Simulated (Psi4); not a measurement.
# PBE/6-311+G(d,p) run of AlF3 (SMILES F[Al](F)F)

Aim: the energy change on altering one bond length of AlF3 at PBE/6-311+G**, from 2 runs. 

The calculation is run with Psi4 1.11.

## 1. The structure to begin with

AlF3 has 4 atoms, charge 0, and is taken as a singlet. SMILES: `F[Al](F)F`. The shape is that of a PBE0-D4/def2-TZVP optimisation.

Bond lengths: F1–Al2 1.629 Å, Al2–F3 1.629 Å, Al2–F4 1.629 Å. Angles: F1–Al2–F3 120.0°, F1–Al2–F4 120.0°, F3–Al2–F4 120.0°.

## 2. The energy at PBE/6-311+G(d,p)

calc.dat

```
memory 2200 MB

molecule {
  0 1
  F
  Al 1 1.628959
  F 2 1.62896 1 120.00107
  F 2 1.628957 1 119.99909 3 179.99852
  units angstrom
  symmetry c1
  no_reorient
  no_com
}

set basis 6-311+G**
set puream true
set e_convergence 1e-09
set d_convergence 1e-08
set scf_type pk
set dft_radial_points 99
set dft_spherical_points 590

result, w = energy('pbe', return_wfn=True)
oeprop(w, 'MAYER_INDICES', 'LOWDIN_CHARGES', 'MULLIKEN_CHARGES', title='PBE')
```

Launch:

```console
$ psi4 -n 1 calc.dat calc.out
```

calc.out:

```text
[...]
  Running in c1 symmetry.
[...]
  Nuclear repulsion =  159.600555430135813
[...]
  Multiplicity = 1
[...]
  Nalpha       = 20
  Nbeta        = 20
[...]
    Number of basis functions: 96
[...]
   @RKS iter   1:  -541.60195159626778   -4.57012e-01   9.70018e-03 ADIIS/DIIS
[...]
   @RKS iter  10:  -541.85615460997656   -1.44382e-11   4.46883e-09 DIIS
[...]
    Orbital Energies [Eh]
    ---------------------
    Doubly Occupied:
       1A    -55.443018     2A    -24.252005     3A    -24.252004
       4A    -24.251999     5A     -4.007559     6A     -2.613924
       7A     -2.608045     8A     -2.608045     9A     -1.092323
      10A     -1.080303    11A     -1.080302    12A     -0.460546
      13A     -0.419564    14A     -0.419563    15A     -0.399273
      16A     -0.386171    17A     -0.386171    18A     -0.379449
      19A     -0.379448    20A     -0.360118
[...]
  @RKS Final Energy:  -541.85615460997656
   => Energetics <=
    Nuclear Repulsion Energy =            159.6005554301358131
    One-Electron Energy =               -1073.7176747420710399
    Two-Electron Energy =                 422.0623740923315381
    DFT Exchange-Correlation Energy =     -49.8014093903728963
    Empirical Dispersion Energy =           0.0000000000000000
    VV10 Nonlocal Energy =                  0.0000000000000000
    Total Energy =                       -541.8561546099765565
[...]
 Multipole Moments:
 ------------------------------------------------------------------------------------
     Multipole            Electronic (a.u.)      Nuclear  (a.u.)        Total (a.u.)
 ------------------------------------------------------------------------------------
 L = 1.  Multiply by 2.5417464519 to convert [e a0] to [Debye]
 Dipole X            :         -0.0000330           -0.0000034           -0.0000364
 Dipole Y            :         -0.0000231           -0.0000024           -0.0000255
 Dipole Z            :         -0.0000029           -0.0000003           -0.0000032
 Magnitude           :                                                    0.0000446
[...]
  Mulliken Charges: (a.u.)
   Center  Symbol    Alpha    Beta     Spin     Total
       1     F     4.62034  4.62034  0.00000 -0.24068
       2    AL     6.13899  6.13899  0.00000  0.72203
       3     F     4.62034  4.62034  0.00000 -0.24068
       4     F     4.62034  4.62034  0.00000 -0.24068
   Total alpha = 20.00000, Total beta = 20.00000, Total charge = -0.00000
  Lowdin Charges: (a.u.)
   Center  Symbol    Alpha    Beta     Spin     Total
       1     F     4.65741  4.65741  0.00000 -0.31482
       2    AL     6.02777  6.02777  0.00000  0.94446
[...]
```

Run time: 14 s. Hardware: 1 thread of Intel Xeon at 2.50GHz (Skylake/Cascade Lake), shared host; peak memory 0.82 GiB.

## 3. The distorted shape, same level

run.py

```python
import psi4

psi4.set_memory(2200000000)
psi4.set_num_threads(1)
psi4.core.set_output_file('run.log', False)

geom = psi4.geometry("""
F      2.98528351    -0.78677802     2.65546961
Al     1.36123398     0.57870028     0.42527153
F     -2.72260402    -1.15751394    -0.85058463
F      2.45978847     3.10174922    -0.95430413
units au
symmetry c1
""")

options = {'basis': '6-311+G**', 'puream': True, 'e_convergence': 1e-09, 'd_convergence': 1e-08, 'scf_type': 'pk', 'dft_radial_points': 99, 'dft_spherical_points': 590}
psi4.set_options(options)

energy_value, wavefunction = psi4.energy("pbe", return_wfn=True)
print(f'pbe energy: {energy_value:.10f} Eh')
for k, v in sorted(psi4.core.scalar_variables().items()):
    print(f'{k:45s} {v:18.10f}')
```

Launch:

```console
$ python run.py
```

run.log:

```text
[...]
  Running in c1 symmetry.
[...]
  Nuclear repulsion =  140.694585762327875
[...]
  Multiplicity = 1
[...]
  Nalpha       = 20
  Nbeta        = 20
[...]
    Number of basis functions: 96
[...]
   @RKS iter   1:  -541.45925529114459   -5.15502e-01   9.95197e-03 DIIS/ADIIS
[...]
   @RKS iter  12:  -541.75736313134826   -9.75433e-11   9.75865e-09 DIIS
[...]
    Orbital Energies [Eh]
    ---------------------
    Doubly Occupied:
       1A    -55.516894     2A    -24.288915     3A    -24.288912
       4A    -24.190529     5A     -4.072881     6A     -2.679206
       7A     -2.673765     8A     -2.673252     9A     -1.123266
      10A     -1.115134    11A     -0.969603    12A     -0.485855
      13A     -0.451408    14A     -0.425849    15A     -0.425680
      16A     -0.412036    17A     -0.402623    18A     -0.328091
      19A     -0.283853    20A     -0.282146
[...]
  @RKS Final Energy:  -541.75736313134826
   => Energetics <=
    Nuclear Repulsion Energy =            140.6945857623278755
    One-Electron Energy =               -1035.3967577417993198
    Two-Electron Energy =                 402.5810079158393364
    DFT Exchange-Correlation Energy =     -49.6361990677161344
    Empirical Dispersion Energy =           0.0000000000000000
    VV10 Nonlocal Energy =                  0.0000000000000000
    Total Energy =                       -541.7573631313482565
[...]
 Multipole Moments:
 ------------------------------------------------------------------------------------
     Multipole            Electronic (a.u.)      Nuclear  (a.u.)        Total (a.u.)
 ------------------------------------------------------------------------------------
 L = 1.  Multiply by 2.5417464519 to convert [e a0] to [Debye]
 Dipole X            :          0.9468155            0.0671954            1.0140109
 Dipole Y            :          0.4025012            0.0285639            0.4310651
 Dipole Z            :          0.2957842            0.0209911            0.3167753
 Magnitude           :                                                    1.1464649
[...]
```

Standard output:

```text
pbe energy: -541.7573631313 Eh
CURRENT ENERGY                                   -541.7573631313
CURRENT REFERENCE ENERGY                         -541.7573631313
DD SOLVATION ENERGY                                 0.0000000000
DFT FUNCTIONAL TOTAL ENERGY                      -541.7573631313
DFT TOTAL ENERGY                                 -541.7573631313
DFT VV10 ENERGY                                     0.0000000000
DFT XC ENERGY                                     -49.6361990677
GRID ELECTRONS ALPHA                               20.0000012795
GRID ELECTRONS BETA                                20.0000012795
GRID ELECTRONS TOTAL                               40.0000025590
NUCLEAR REPULSION ENERGY                          140.6945857623
ONE-ELECTRON ENERGY                             -1035.3967577418
PCM POLARIZATION ENERGY                             0.0000000000
PE ENERGY                                           0.0000000000
SCF ITERATION ENERGY                             -541.7573631313
SCF ITERATIONS                                     12.0000000000
SCF TOTAL ENERGY                                 -541.7573631313
TWO-ELECTRON ENERGY                               402.5810079158
XC GRID RADIAL POINTS                              99.0000000000
XC GRID SPHERICAL POINTS                          590.0000000000
XC GRID TOTAL POINTS                           227793.0000000000
```

Wall time 15 s (1 thread of Intel Xeon at 2.50GHz (Skylake/Cascade Lake), shared host); peak memory 0.8 GiB.

## 4. Outcome

Level: PBE/6-311+G**.

| quantity | value |
| --- | --- |
| first shape: total energy | -541.85615 Eh |
| first shape: dipole moment | 0.00 D |
| first shape: HOMO energy | -9.80 eV |
| first shape: LUMO energy | -2.65 eV |
| first shape: HOMO–LUMO gap | 7.15 eV |
| distorted shape: total energy | -541.75736 Eh |
| distorted shape: dipole moment | 2.91 D |
| distorted shape: HOMO energy | -7.68 eV |
| distorted shape: LUMO energy | -4.89 eV |
| distorted shape: HOMO–LUMO gap | 2.79 eV |
| energy change with the Al2–F3 bond stretched from 1.629 to 2.443 Å | 2.688 eV |

In words: With the Al2–F3 bond stretched from 1.629 to 2.443 Å the energy rises by 2.69 eV (259 kJ/mol). The first shape isn't relaxed at this level, so the change isn't measured from a minimum. Mulliken charges (first shape) run from -0.24 on F1 to +0.72 on Al2; in a basis this large or diffuse they mean little.
